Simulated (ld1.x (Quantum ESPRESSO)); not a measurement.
# Lutetium: generating and testing a TM potential

Task: generate the file, and judge it by its errors in other configurations, its logarithmic derivatives, its ghosts and its cutoff.

Program: ld1.x (Quantum ESPRESSO) 7.5. Reference atom: PBE, scalar-relativistic, spherical and spin-unpolarised. All values are calculated.

## 1. Starting point

Typed settings, in words:

```
element                 : lutetium (Lu, Z = 71)
type                    : norm-conserving Troullier–Martins (Kleinman–Bylander form)
frozen core             : [Xe]
valence charge          : 17
reference configuration : 4f14 5d1 6s2 6p0
partial waves           : 6s (bound): rc 2.20 bohr; 6p (bound, empty): rc 3.95 bohr; 4f (bound): rc 1.25 bohr; 5d (bound): rc 3.20 bohr
local potential         : the d channel
core correction         : Bessel-smoothed model core inside 0.75 bohr
```

The outer shells as boxes (Hund's rule for the drawing; the calculation is spin-unpolarised):

```
[Xe] core
4f [↑↓][↑↓][↑↓][↑↓][↑↓][↑↓][↑↓]
5d [↑ ][  ][  ][  ][  ]
6s [↑↓]
6p [  ][  ][  ]
```

An earlier all-electron run gives the scale for the radii.

All-electron outer shells of the reference configuration (PBE, scalar-relativistic, ld1.x):

```csv
shell,level (eV),outermost node (bohr),outermost maximum (bohr)
5s,-61.06,0.57,1.04
5p,-31.66,0.61,1.19
4f,-9.62,–,0.47
6s,-4.66,1.41,3.08
5d,-1.75,0.68,1.84
6p,-1.34,1.73,4.26
```

## 2. Generation

Contents of Lu.in:

```
 &input
   title='Lu', zed=71., rel=1, dft='PBE', iswitch=3,
   config='[Xe] 4f14 5d1 6s2 6p0',
   nld=4, rlderiv=4.30, eminld=-3.0, emaxld=5.0, deld=0.02
 /
 &inputp
   pseudotype=2, tm=.true., lloc=2,
   nlcc=.true., new_core_ps=.true., rcore=0.75,
   file_pseudopw='Lu.UPF', file_wfcaegen='ae.wfc', file_wfcncgen='nc.wfc', file_beta='beta', file_chi='chi'
 /
4
6S  1  0   2.00   0.00  2.20  2.20  0.0
6P  2  1   0.00   0.00  3.95  3.95  0.0
4F  4  3  14.00   0.00  1.25  1.25  0.0
5D  3  2   1.00   0.00  3.20  3.20  0.0
 &test
   configts(1)='4f14 5d1 6s2 6p0'
 /
```

The run is started by

```sh
$ ld1.x < Lu.in > Lu.out
```

The output, Lu.out (without the banner and most projector matrices):

```text
     Program LD1 v.7.5
     --------------------------- All-electron run ----------------------------

     Lu
     scalar relativistic calculation

     atomic number is 71.00
     dft =PBE   lsd =0 sic =0 latt =0  beta=0.20 tr2=1.0E-14
     Exchange-correlation= PBE
                           (   1   4   3   4   0   0   0)
     mesh =1271 r(mesh) = 100.71756 a.u. xmin = -7.00 dx = 0.01250
     1 Ry =  13.60569312 eV, c = 137.03599908

     n l     nl                  e(Ry)          e(Ha)          e(eV)
     1 0     1S 1( 2.00)     -4648.5360     -2324.2680    -63246.5547
     2 0     2S 1( 2.00)      -791.2845      -395.6422    -10765.9736
     2 1     2P 1( 6.00)      -696.0548      -348.0274     -9470.3078
     3 0     3S 1( 2.00)      -179.3236       -89.6618     -2439.8215
     3 1     3P 1( 6.00)      -150.7516       -75.3758     -2051.0794
     4 0     4S 1( 2.00)       -35.6988       -17.8494      -485.7065
     4 1     4P 1( 6.00)       -26.3256       -13.1628      -358.1779
     3 2     3D 1(10.00)      -116.4756       -58.2378     -1584.7315
     5 0     5S 1( 2.00)        -4.4877        -2.2439       -61.0585
     5 1     5P 1( 6.00)        -2.3270        -1.1635       -31.6611
     4 2     4D 1(10.00)       -14.1055        -7.0527      -191.9148
     4 3     4F 1(14.00)        -0.7073        -0.3537        -9.6238
     5 2     5D 1( 1.00)        -0.1286        -0.0643        -1.7493
     6 0     6S 1( 2.00)        -0.3424        -0.1712        -4.6591
     6 1     6P 1( 0.00)        -0.0988        -0.0494        -1.3448

     final scf error:  8.3E-15 reached in  37 iterations

     Etot =  -29126.697660 Ry,  -14563.348830 Ha, -396288.910042 eV

     Ekin =   31830.985536 Ry,   15915.492768 Ha,  433082.621009 eV
     Encl =  -71781.075823 Ry,  -35890.537911 Ha, -976631.289685 eV
     Eh   =   11423.681959 Ry,    5711.840979 Ha,  155427.111063 eV
     Exc  =    -600.289331 Ry,    -300.144666 Ha,   -8167.352428 eV

     normalization and overlap integrals

     s(1S/1S) =  1.000000  <r> =   0.0193  <r2> =    0.0005  r(max) =   0.0121
     s(2S/2S) =  1.000000  <r> =   0.0818  <r2> =    0.0079  r(max) =   0.0689
     s(2P/2P) =  1.000000  <r> =   0.0729  <r2> =    0.0065  r(max) =   0.0564
     s(3S/3S) =  1.000000  <r> =   0.2126  <r2> =    0.0517  r(max) =   0.1969
     s(3P/3P) =  1.000000  <r> =   0.2123  <r2> =    0.0523  r(max) =   0.1920
     s(4S/4S) =  1.000000  <r> =   0.4779  <r2> =    0.2579  r(max) =   0.4437
     s(4P/4P) =  1.000000  <r> =   0.5078  <r2> =    0.2935  r(max) =   0.4664
     s(3D/3D) =  1.000000  <r> =   0.1925  <r2> =    0.0434  r(max) =   0.1572
     s(5S/5S) =  1.000000  <r> =   1.1711  <r2> =    1.5453  r(max) =   1.0380
     s(5P/5P) =  1.000000  <r> =   1.3946  <r2> =    2.2180  r(max) =   1.1910
     s(4D/4D) =  1.000000  <r> =   0.5475  <r2> =    0.3481  r(max) =   0.4782
     s(4F/4F) =  1.000000  <r> =   0.7246  <r2> =    0.7011  r(max) =   0.4664
     s(5D/5D) =  1.000000  <r> =   2.9304  <r2> =   11.0633  r(max) =   1.8447
     s(6S/6S) =  1.000000  <r> =   3.6444  <r2> =   15.1664  r(max) =   3.0797
     s(6P/6P) =  1.000000  <r> =   5.3952  <r2> =   33.9240  r(max) =   4.2623

     ------------------------ End of All-electron run ------------------------

     --------------------- Generating NC pseudopotential ---------------------

      Generating local pot.: lloc=2, matching radius rcloc =   3.2000

      Computing core charge for nlcc:

       r > 0.75 : true rho core
      Core charge pseudized with two Bessel functions
      Integrated core pseudo-charge :  30.91

      Wfc   6S  rcut= 2.197  Using Troullier-Martins method

      Wfc   6P  rcut= 3.905  Using Troullier-Martins method

      Wfc   4F  rcut= 1.237  Using Troullier-Martins method

     ------------------- End of pseudopotential generation -------------------

     [... the all-electron block is printed once more ...]


     Computing logarithmic derivative in   4.28915

       Warning: n=4, l=3 expected 0 nodes, found 1
       Setting wfc to zero for this iteration
       (This warning will only be printed once per wavefunction)

     Computing logarithmic derivative in   4.28915
     Computing the partial wave expansion
     R is outside the sphere for l=    0 j= 0.00
     R is outside the sphere for l=    1 j= 0.00
       no projector for channel:   2
     R is outside the sphere for l=    3 j= 0.00

     ---------------------- Testing the pseudopotential ----------------------

     Lu
     scalar relativistic calculation

     atomic number is 71.00   valence charge is 17.00
     dft =PBE   lsd =0 sic =0 latt =0  beta=0.20 tr2=1.0E-14
     mesh =1271 r(mesh) = 100.71756 xmin = -7.00 dx = 0.01250

     n l     nl             e AE (Ry)        e PS (Ry)    De AE-PS (Ry)
     4 3     4F   1(14.00)       -0.70733       -0.70733        0.00000
     3 2     5D   1( 1.00)       -0.12857       -0.12857        0.00000
     1 0     6S   1( 2.00)       -0.34244       -0.34243       -0.00000
     2 1     6P   1( 0.00)       -0.09884       -0.09884       -0.00000

     eps = 6.6E-16  iter = 15

     Etot =  -29126.697660 Ry,  -14563.348830 Ha, -396288.910042 eV
     Etotps =  -375.073196 Ry,    -187.536598 Ha,   -5103.130798 eV

     Ekin =     538.843381 Ry,     269.421690 Ha,    7331.337679 eV
     Encl =    -571.670614 Ry,    -285.835307 Ha,   -7777.974946 eV
     Ehrt =     266.456518 Ry,     133.228259 Ha,    3625.325615 eV
     Ecxc =    -156.014072 Ry,     -78.007036 Ha,   -2122.679591 eV
     (Ecc =    -102.109284 Ry,     -51.054642 Ha,   -1389.267587 eV)
     Epseu=    -452.688408 Ry,    -226.344204 Ha,   -6159.139556 eV

     ---------------------- End of pseudopotential test ----------------------
```

It took 2.5 s on 1 thread of Neoverse-V1, shared host. This counts the later configuration tests of the new file too.

Partial waves on a coarse radial grid (AE all-electron, PS pseudo):

```
r (bohr)    5d AE   5d PS   4f AE   4f PS
   0.198   0.0556  0.0042  0.5703  0.1192
   0.395  -0.2317  0.0311  1.1577  0.8998
   0.593  -0.1094  0.0950  1.1295  1.3588
   0.790   0.1268  0.1944  0.9212  1.0493
   0.988   0.3250  0.3151  0.7152  0.7287
   1.185   0.4584  0.4328  0.5499  0.5499
   1.383   0.5382  0.5277  0.4224  0.4224
   1.580   0.5787  0.5872  0.3264  0.3264
   1.778   0.5934  0.6122  0.2534  0.2534
   1.975   0.5913  0.6104  0.1984  0.1984
   2.173   0.5790  0.5927  0.1562  0.1562
   2.370   0.5609  0.5681  0.1241  0.1241
   2.568   0.5395  0.5421  0.0991  0.0991
   2.765   0.5166  0.5172  0.0798  0.0798
   2.963   0.4929  0.4930  0.0645  0.0645
   3.160   0.4691  0.4691  0.0525  0.0525
   3.358   0.4451  0.4451  0.0428  0.0428
   3.555   0.4215  0.4215  0.0351  0.0351
   3.753   0.3981  0.3981  0.0288  0.0288
   3.950   0.3753  0.3753  0.0237  0.0237
   4.148   0.3530  0.3530  0.0196  0.0196
   4.345   0.3315  0.3315  0.0162  0.0162
   4.542   0.3109  0.3109  0.0134  0.0134
   4.740   0.2911  0.2911  0.0111  0.0111
   4.938   0.2723  0.2723  0.0092  0.0092
   5.135   0.2545  0.2545  0.0076  0.0076
```

(Part 1 of 2 ends here.)
